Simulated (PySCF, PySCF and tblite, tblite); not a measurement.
**C7H15O−: conformers and averaged spectra**

Which conformers does C7H15O− (`CC(C)[C@@H](C)[C@H](C)[O-]`) populate, and what do their averaged NMR parameters look like?

Programs: PySCF 2.14.0 with density-fitted response routines of our own, and tblite 0.8.0. All values are computed, except where a source is named. Atoms count from 0 throughout.

## 1. The molecule as given

23 atoms, charge -1, multiplicity 1; geometry from: MMFF94s geometry.

Bonds of the start (Å): C0–C1 1.52, C0–H10 1.08, C0–H8 1.10, C0–H9 1.10, C1–C2 1.53, C1–C3 1.57, C1–H11 1.09, C2–H12 1.10, C2–H13 1.10, C2–H14 1.10, C3–C4 1.56, C3–C5 1.57, C3–H15 1.11, C4–H16 1.09, C4–H17 1.09, C4–H18 1.09, C5–C6 1.55, C5–H19 1.11, C5–O7 1.31, C6–H20 1.10, C6–H21 1.09, C6–H22 1.10.

## 2. GFN2-xTB relaxation, conformer 1

What the job is given:

```
{"job": {"xc": "GFN2-xTB", "basis": "xTB", "kind": "relax"}, "charge": -1, "multiplicity": 1}
C     -1.314900    -0.501800    -1.353600
C     -0.710100     0.513400    -0.389900
C     -1.829900     1.252800     0.343200
C      0.317300    -0.079200     0.636200
C     -0.303600    -1.142600     1.590900
C      1.704600    -0.569000     0.083900
C      2.375000     0.513400    -0.794100
O      1.586000    -1.649900    -0.650600
H     -2.060100    -0.010200    -1.991500
H     -1.838200    -1.313700    -0.824400
H     -0.578100    -0.931600    -2.023500
H     -0.189400     1.263100    -0.977300
H     -2.510600     0.573100     0.883600
H     -2.444800     1.811400    -0.383800
H     -1.442600     1.988700     1.059800
H      0.572600     0.760500     1.315000
H     -0.660700    -2.016100     1.042700
H      0.434200    -1.486800     2.318600
H     -1.143700    -0.723100     2.153500
H      2.357500    -0.622200     0.985900
H      2.405300     1.475200    -0.255100
H      1.853200     0.676700    -1.741000
H      3.416200     0.244700    -1.018700
```

Command:

```bash
$ OMP_NUM_THREADS=1 python ens_run.py task.json out
```

This one command runs the whole study; its stages follow in the order run.

The log of the run:

```text
step      E/eV     max force
  0    -730.74887    2.337
  1    -730.90247    0.915
  2    -730.95939    0.413
  3    -730.98032    0.367
  4    -730.99847    0.361
  5    -731.01264    0.293
  6    -731.02425    0.337
  7    -731.03184    0.254
  8    -731.03927    0.259
  9    -731.04606    0.242
 10    -731.05365    0.263
 11    -731.06364    0.250
 12    -731.07446    0.311
 13    -731.08425    0.384
 14    -731.09403    0.376
 15    -731.10362    0.288
 16    -731.11132    0.278
 17    -731.11831    0.223
 18    -731.12430    0.185
 19    -731.12957    0.191
 20    -731.13662    0.284
 21    -731.14468    0.277
 22    -731.15244    0.206
 23    -731.15880    0.155
 24    -731.16397    0.224
 25    -731.16864    0.236
 26    -731.17298    0.153
 27    -731.17656    0.127
 28    -731.17926    0.112
 29    -731.18098    0.128
 30    -731.18256    0.100
 31    -731.18388    0.073
 32    -731.18530    0.077
 33    -731.18607    0.073
 34    -731.18719    0.063
 35    -731.18822    0.081
 36    -731.18938    0.101
 37    -731.19032    0.076
 38    -731.19108    0.051
 39    -731.19168    0.045
 40    -731.19217    0.054
 41    -731.19257    0.039
 42    -731.19257    0.039
 43    -731.19275    0.032
 44    -731.19312    0.037
 45    -731.19322    0.033
 46    -731.19347    0.026
 47    -731.19360    0.026
 48    -731.19375    0.030
 49    -731.19386    0.029
 50    -731.19397    0.024
 51    -731.19408    0.027
 52    -731.19419    0.037
 53    -731.19431    0.028
 54    -731.19441    0.025
 55    -731.19452    0.024
 56    -731.19464    0.037
 57    -731.19475    0.037
 58    -731.19487    0.022
 59    -731.19498    0.025
 60    -731.19510    0.025
 61    -731.19524    0.035
 62    -731.19538    0.029
 63    -731.19550    0.022
 64    -731.19559    0.030
 65    -731.19567    0.030
 66    -731.19574    0.027
 67    -731.19581    0.028
 68    -731.19589    0.033
 69    -731.19598    0.037
 70    -731.19609    0.035
 71    -731.19619    0.025
 72    -731.19628    0.023
 73    -731.19637    0.028
 74    -731.19644    0.023
 75    -731.19650    0.015
 76    -731.19655    0.015
 77    -731.19659    0.016
 78    -731.19663    0.015
 79    -731.19666    0.013
 80    -731.19668    0.010
 81    -731.19671    0.015
 82    -731.19674    0.016
 83    -731.19677    0.016
 84    -731.19681    0.014
 85    -731.19683    0.013
 86    -731.19685    0.013
 87    -731.19687    0.011
 88    -731.19690    0.016
 89    -731.19693    0.014
 90    -731.19696    0.013
 91    -731.19698    0.014
 92    -731.19702    0.014
 93    -731.19705    0.018
 94    -731.19708    0.019
 95    -731.19711    0.016
 96    -731.19714    0.011
 97    -731.19716    0.012
 98    -731.19719    0.012
 99    -731.19721    0.012
100    -731.19722    0.007
101    -731.19724    0.007
102    -731.19725    0.007
103    -731.19726    0.008
104    -731.19727    0.006
105    -731.19728    0.006
106    -731.19729    0.008
107    -731.19730    0.010
108    -731.19731    0.008
109    -731.19731    0.006
110    -731.19732    0.005
111    -731.19732    0.006
112    -731.19733    0.006
113    -731.19734    0.006
114    -731.19734    0.006
115    -731.19735    0.006
116    -731.19736    0.007
117    -731.19737    0.006
118    -731.19737    0.006
119    -731.19738    0.008
120    -731.19739    0.012
121    -731.19740    0.008
122    -731.19741    0.005
123    -731.19741    0.004
```

It took 2.7 s on 1 thread of Intel Xeon at 2.50GHz, shared host.

Gain 0.449 eV; displacement 0.24 Å root mean square.

**GFN2-xTB relaxation, conformer 2**

What the job is given:

```
{"job": {"xc": "GFN2-xTB", "basis": "xTB", "kind": "relax"}, "charge": -1, "multiplicity": 1}
C     -1.512900    -0.876500     1.167700
C     -1.125300    -0.589000    -0.292400
C     -2.240800     0.162800    -0.986900
C      0.261300     0.143500    -0.438600
C      0.262500     1.494800     0.300900
C      1.473100    -0.756500     0.034000
C      2.823600    -0.000200    -0.087900
O      1.581400    -1.790100    -0.775700
H     -2.461300    -1.431000     1.204000
H     -1.667600     0.049600     1.741400
H     -0.775300    -1.484000     1.680900
H     -1.055700    -1.566500    -0.790200
H     -1.978200     0.409400    -2.011500
H     -2.504900     1.095100    -0.477500
H     -3.159700    -0.439500    -1.025300
H      0.387200     0.362300    -1.488900
H     -0.613800     2.098700     0.043000
H      0.289300     1.367300     1.380800
H      1.131700     2.098300     0.007100
H      1.353200    -0.920600     1.121300
H      2.873700     0.826400     0.641100
H      2.971300     0.423800    -1.084000
H      3.682600    -0.651400     0.146900
```

The log of the run:

```text
step      E/eV     max force
  0    -730.78304    2.329
  1    -730.94341    1.003
  2    -731.00345    0.566
  3    -731.03068    0.446
  4    -731.05190    0.515
  5    -731.06809    0.332
  6    -731.07685    0.333
  7    -731.08245    0.229
  8    -731.08744    0.221
  9    -731.09075    0.160
 10    -731.09409    0.167
 11    -731.09807    0.168
 12    -731.10208    0.222
 13    -731.10553    0.215
 14    -731.10855    0.140
 15    -731.11096    0.122
 16    -731.11277    0.114
 17    -731.11410    0.109
 18    -731.11503    0.084
 19    -731.11612    0.121
 20    -731.11766    0.156
 21    -731.11928    0.125
 22    -731.12069    0.082
 23    -731.12202    0.095
 24    -731.12364    0.168
 25    -731.12570    0.193
 26    -731.12783    0.131
 27    -731.12955    0.105
 28    -731.13101    0.099
 29    -731.13256    0.119
 30    -731.13405    0.097
 31    -731.13522    0.061
 32    -731.13612    0.061
 33    -731.13702    0.107
 34    -731.13815    0.112
 35    -731.13944    0.071
 36    -731.14074    0.078
 37    -731.14197    0.086
 38    -731.14313    0.107
 39    -731.14422    0.077
 40    -731.14522    0.076
 41    -731.14621    0.079
 42    -731.14736    0.103
 43    -731.14862    0.097
 44    -731.14973    0.091
 45    -731.15065    0.077
 46    -731.15158    0.079
 47    -731.15266    0.101
 48    -731.15376    0.077
 49    -731.15466    0.054
 50    -731.15538    0.065
 51    -731.15615    0.067
 52    -731.15707    0.067
 53    -731.15793    0.064
 54    -731.15851    0.046
 55    -731.15888    0.040
 56    -731.15888    0.040
 57    -731.15905    0.037
 58    -731.15956    0.053
 59    -731.15971    0.047
 60    -731.16002    0.034
 61    -731.16021    0.029
 62    -731.16047    0.053
 63    -731.16070    0.045
 64    -731.16087    0.027
 65    -731.16099    0.021
 66    -731.16111    0.036
 67    -731.16126    0.040
 68    -731.16140    0.024
 69    -731.16152    0.025
 70    -731.16162    0.028
 71    -731.16173    0.031
 72    -731.16184    0.026
 73    -731.16195    0.029
 74    -731.16207    0.027
 75    -731.16218    0.037
 76    -731.16226    0.029
 77    -731.16232    0.013
 78    -731.16237    0.015
 79    -731.16242    0.023
 80    -731.16249    0.024
 81    -731.16255    0.021
 82    -731.16262    0.024
 83    -731.16271    0.027
 84    -731.16279    0.032
 85    -731.16285    0.023
 86    -731.16290    0.015
 87    -731.16293    0.016
 88    -731.16297    0.019
 89    -731.16300    0.014
 90    -731.16302    0.011
 91    -731.16304    0.013
 92    -731.16306    0.013
 93    -731.16307    0.010
 94    -731.16309    0.008
 95    -731.16310    0.008
 96    -731.16311    0.014
 97    -731.16312    0.016
 98    -731.16314    0.010
 99    -731.16315    0.007
100    -731.16316    0.008
101    -731.16318    0.011
102    -731.16319    0.011
103    -731.16320    0.013
104    -731.16322    0.012
105    -731.16324    0.018
106    -731.16326    0.020
107    -731.16329    0.013
108    -731.16331    0.012
109    -731.16333    0.013
110    -731.16335    0.016
111    -731.16336    0.013
112    -731.16338    0.007
113    -731.16339    0.006
114    -731.16340    0.011
115    -731.16341    0.012
116    -731.16341    0.007
117    -731.16342    0.006
118    -731.16342    0.008
119    -731.16343    0.011
120    -731.16344    0.009
121    -731.16345    0.005
122    -731.16345    0.005
123    -731.16346    0.006
124    -731.16346    0.007
125    -731.16346    0.006
126    -731.16347    0.005
127    -731.16347    0.005
128    -731.16348    0.007
129    -731.16348    0.008
130    -731.16349    0.005
131    -731.16349    0.006
132    -731.16349    0.006
133    -731.16350    0.006
134    -731.16350    0.005
135    -731.16351    0.004
136    -731.16351    0.004
137    -731.16352    0.004
```

Run time: 5 s. Hardware: 1 thread of Intel Xeon at 2.50GHz, shared host.

The energy fell by 0.380 eV, and the atoms moved 0.27 Å (root mean square).

## 3. GFN2-xTB relaxation, conformer 3

What the job is given:

```
{"job": {"xc": "GFN2-xTB", "basis": "xTB", "kind": "relax"}, "charge": -1, "multiplicity": 1}
C     -1.829700     0.791400    -1.344300
C     -1.289600     0.363300     0.007900
C     -1.777200    -1.052400     0.356100
C      0.270500     0.536000     0.138800
C      0.634700     0.533900     1.655500
C      1.133300    -0.526500    -0.644600
C      2.643400    -0.409700    -0.301900
O      1.064300    -0.258800    -1.932300
H     -2.924800     0.878900    -1.294300
H     -1.616000     0.072600    -2.129900
H     -1.446500     1.771100    -1.636500
H     -1.745100     1.038100     0.750000
H     -2.887100    -1.068100     0.375500
H     -1.439500    -1.374200     1.336700
H     -1.458400    -1.776100    -0.384500
H      0.511400     1.540800    -0.204400
H     -0.036100     1.190200     2.219400
H      0.582400    -0.473800     2.080800
H      1.646600     0.926700     1.812200
H      0.850300    -1.514200    -0.259600
H      2.828400    -0.709500     0.742000
H      3.019500     0.613500    -0.418400
H      3.260600    -1.066300    -0.914100
```

The log of the run:

```text
step      E/eV     max force
  0    -730.64016    2.573
  1    -730.83484    1.070
  2    -730.89994    0.602
  3    -730.92528    0.408
  4    -730.94575    0.481
  5    -730.96159    0.323
  6    -730.97086    0.330
  7    -730.97786    0.277
  8    -730.98560    0.298
  9    -730.99159    0.226
 10    -730.99780    0.236
 11    -731.00566    0.238
 12    -731.01421    0.314
 13    -731.02200    0.322
 14    -731.02932    0.226
 15    -731.03578    0.184
 16    -731.04114    0.197
 17    -731.04652    0.248
 18    -731.05137    0.240
 19    -731.05682    0.238
 20    -731.06525    0.360
 21    -731.07510    0.353
 22    -731.08409    0.218
 23    -731.09107    0.188
 24    -731.09725    0.264
 25    -731.10411    0.326
 26    -731.11042    0.227
 27    -731.11436    0.195
 28    -731.11698    0.164
 29    -731.12015    0.233
 30    -731.12407    0.199
 31    -731.12825    0.104
 32    -731.12949    0.097
 33    -731.13141    0.107
 34    -731.13287    0.098
 35    -731.13436    0.078
 36    -731.13546    0.075
 37    -731.13649    0.086
 38    -731.13731    0.080
 39    -731.13791    0.050
 40    -731.13835    0.044
 41    -731.13879    0.044
 42    -731.13924    0.052
 43    -731.13964    0.053
 44    -731.13998    0.048
 45    -731.14032    0.044
 46    -731.14070    0.050
 47    -731.14106    0.045
 48    -731.14135    0.034
 49    -731.14135    0.034
 50    -731.14147    0.029
 51    -731.14177    0.024
 52    -731.14186    0.026
 53    -731.14216    0.033
 54    -731.14234    0.030
 55    -731.14255    0.032
 56    -731.14274    0.034
 57    -731.14296    0.030
 58    -731.14320    0.035
 59    -731.14349    0.038
 60    -731.14384    0.055
 61    -731.14423    0.048
 62    -731.14460    0.042
 63    -731.14494    0.045
 64    -731.14528    0.051
 65    -731.14569    0.062
 66    -731.14619    0.050
 67    -731.14677    0.054
 68    -731.14742    0.057
 69    -731.14809    0.056
 70    -731.14869    0.062
 71    -731.14918    0.060
 72    -731.14965    0.053
 73    -731.15015    0.054
 74    -731.15074    0.069
 75    -731.15141    0.059
 76    -731.15214    0.068
 77    -731.15290    0.070
 78    -731.15366    0.056
 79    -731.15418    0.079
 80    -731.15463    0.104
 81    -731.15534    0.046
 82    -731.15590    0.036
 83    -731.15662    0.041
 84    -731.15714    0.052
 85    -731.15758    0.063
 86    -731.15797    0.054
 87    -731.15834    0.045
 88    -731.15885    0.049
 89    -731.15940    0.053
 90    -731.15992    0.057
 91    -731.16032    0.093
 92    -731.16089    0.057
 93    -731.16167    0.050
 94    -731.16250    0.067
 95    -731.16306    0.058
 96    -731.16361    0.048
 97    -731.16419    0.060
 98    -731.16448    0.087
 99    -731.16517    0.050
100    -731.16557    0.045
101    -731.16606    0.046
102    -731.16650    0.045
103    -731.16690    0.035
104    -731.16715    0.028
105    -731.16731    0.027
106    -731.16748    0.027
107    -731.16765    0.028
108    -731.16778    0.025
109    -731.16786    0.021
110    -731.16794    0.020
111    -731.16805    0.023
112    -731.16817    0.028
113    -731.16829    0.026
114    -731.16840    0.023
115    -731.16856    0.025
116    -731.16877    0.033
117    -731.16902    0.030
118    -731.16923    0.029
119    -731.16941    0.027
120    -731.16957    0.023
121    -731.16970    0.024
122    -731.16979    0.017
123    -731.16985    0.014
124    -731.16991    0.018
125    -731.16996    0.018
126    -731.17002    0.016
127    -731.17008    0.017
128    -731.17015    0.020
129    -731.17024    0.020
130    -731.17033    0.018
131    -731.17041    0.017
132    -731.17046    0.013
133    -731.17049    0.012
134    -731.17051    0.009
135    -731.17052    0.006
136    -731.17053    0.006
137    -731.17054    0.005
138    -731.17054    0.004
139    -731.17055    0.005
140    -731.17055    0.003
```

Wall time 4.9 s (1 thread of Intel Xeon at 2.50GHz, shared host).

Gain 0.530 eV; displacement 0.48 Å root mean square.

**GFN2-xTB relaxation, conformer 4**

What the job is given:

```
{"job": {"xc": "GFN2-xTB", "basis": "xTB", "kind": "relax"}, "charge": -1, "multiplicity": 1}
C     -2.372100    -0.459300     0.013700
C     -1.143800     0.450100    -0.078900
C     -1.333900     1.611900     0.905400
C      0.198300    -0.346800     0.157800
C      0.315400    -1.486600    -0.869400
C      1.466700     0.588200     0.153200
C      2.786000    -0.127500    -0.231200
O      1.678800     1.031100     1.395600
H     -3.296100     0.132000    -0.044100
H     -2.404500    -1.016300     0.960600
H     -2.422800    -1.171100    -0.815300
H     -1.113000     0.864200    -1.081200
H     -1.299300     1.282200     1.953600
H     -2.317700     2.083300     0.745900
H     -0.602900     2.411000     0.748300
H      0.113900    -0.854400     1.156100
H      0.376800    -1.076800    -1.889100
H      1.196100    -2.114100    -0.696700
H     -0.534600    -2.167300    -0.825300
H      1.310000     1.308400    -0.654800
H      3.646900     0.549600    -0.150600
H      2.752800    -0.471600    -1.266300
H      2.994500    -0.993200     0.422900
```

The log of the run:

```text
step      E/eV     max force
  0    -730.62739    2.814
  1    -730.80944    1.042
  2    -730.87704    0.656
  3    -730.90132    0.414
  4    -730.92358    0.509
  5    -730.93911    0.344
  6    -730.94909    0.300
  7    -730.95537    0.234
  8    -730.96181    0.274
  9    -730.96674    0.227
 10    -730.97190    0.206
 11    -730.97862    0.208
 12    -730.98573    0.270
 13    -730.99137    0.268
 14    -730.99582    0.184
 15    -730.99932    0.140
 16    -731.00204    0.154
 17    -731.00450    0.161
 18    -731.00629    0.150
 19    -731.00807    0.146
 20    -731.01095    0.241
 21    -731.01485    0.267
 22    -731.01915    0.201
 23    -731.02348    0.136
 24    -731.02821    0.221
 25    -731.03416    0.330
 26    -731.04210    0.344
 27    -731.05052    0.247
 28    -731.05840    0.245
 29    -731.06737    0.264
 30    -731.07448    0.421
 31    -731.08032    0.378
 32    -731.08916    0.162
 33    -731.09439    0.127
 34    -731.09942    0.195
 35    -731.10361    0.198
 36    -731.10780    0.139
 37    -731.11139    0.141
 38    -731.11431    0.149
 39    -731.11656    0.151
 40    -731.11823    0.093
 41    -731.11935    0.080
 42    -731.12024    0.068
 43    -731.12115    0.068
 44    -731.12207    0.065
 45    -731.12292    0.071
 46    -731.12364    0.063
 47    -731.12430    0.050
 48    -731.12502    0.055
 49    -731.12579    0.068
 50    -731.12654    0.067
 51    -731.12722    0.050
 52    -731.12783    0.048
 53    -731.12848    0.058
 54    -731.12921    0.073
 55    -731.12991    0.064
 56    -731.13041    0.043
 57    -731.13077    0.045
 58    -731.13114    0.059
 59    -731.13159    0.073
 60    -731.13213    0.062
 61    -731.13273    0.068
 62    -731.13347    0.073
 63    -731.13448    0.104
 64    -731.13568    0.124
 65    -731.13670    0.088
 66    -731.13732    0.061
 67    -731.13777    0.060
 68    -731.13830    0.072
 69    -731.13887    0.075
 70    -731.13938    0.045
 71    -731.13980    0.051
 72    -731.14027    0.063
 73    -731.14084    0.093
 74    -731.14145    0.082
 75    -731.14194    0.049
 76    -731.14238    0.044
 77    -731.14285    0.061
 78    -731.14333    0.064
 79    -731.14370    0.035
 80    -731.14370    0.035
 81    -731.14384    0.031
 82    -731.14408    0.031
 83    -731.14417    0.034
 84    -731.14439    0.027
 85    -731.14452    0.028
 86    -731.14467    0.033
 87    -731.14481    0.031
 88    -731.14497    0.027
 89    -731.14511    0.022
 90    -731.14525    0.024
 91    -731.14539    0.028
 92    -731.14555    0.029
 93    -731.14571    0.029
 94    -731.14586    0.033
 95    -731.14601    0.032
 96    -731.14615    0.027
 97    -731.14627    0.025
 98    -731.14638    0.026
 99    -731.14649    0.023
100    -731.14659    0.026
101    -731.14668    0.023
102    -731.14676    0.024
103    -731.14684    0.020
104    -731.14691    0.016
105    -731.14697    0.019
106    -731.14703    0.019
107    -731.14709    0.019
108    -731.14715    0.017
109    -731.14720    0.017
110    -731.14725    0.018
111    -731.14730    0.013
112    -731.14735    0.014
113    -731.14740    0.014
114    -731.14744    0.015
115    -731.14748    0.012
116    -731.14750    0.010
117    -731.14753    0.012
118    -731.14756    0.014
119    -731.14759    0.013
120    -731.14762    0.016
121    -731.14766    0.018
122    -731.14770    0.018
123    -731.14775    0.018
124    -731.14780    0.016
125    -731.14785    0.014
126    -731.14789    0.018
127    -731.14794    0.016
128    -731.14800    0.019
129    -731.14806    0.018
130    -731.14815    0.020
131    -731.14823    0.021
132    -731.14831    0.021
133    -731.14839    0.017
134    -731.14845    0.018
135    -731.14851    0.014
136    -731.14855    0.013
137    -731.14858    0.010
138    -731.14860    0.008
139    -731.14861    0.009
140    -731.14863    0.008
141    -731.14864    0.006
142    -731.14865    0.007
143    -731.14866    0.006
144    -731.14867    0.007
145    -731.14869    0.007
146    -731.14870    0.007
147    -731.14871    0.007
148    -731.14872    0.005
149    -731.14873    0.005
150    -731.14873    0.004
```

Run time: 6.1 s. Hardware: 1 thread of Intel Xeon at 2.50GHz, shared host.

Gain 0.521 eV; displacement 0.38 Å root mean square.

[end of part 1 of 4]
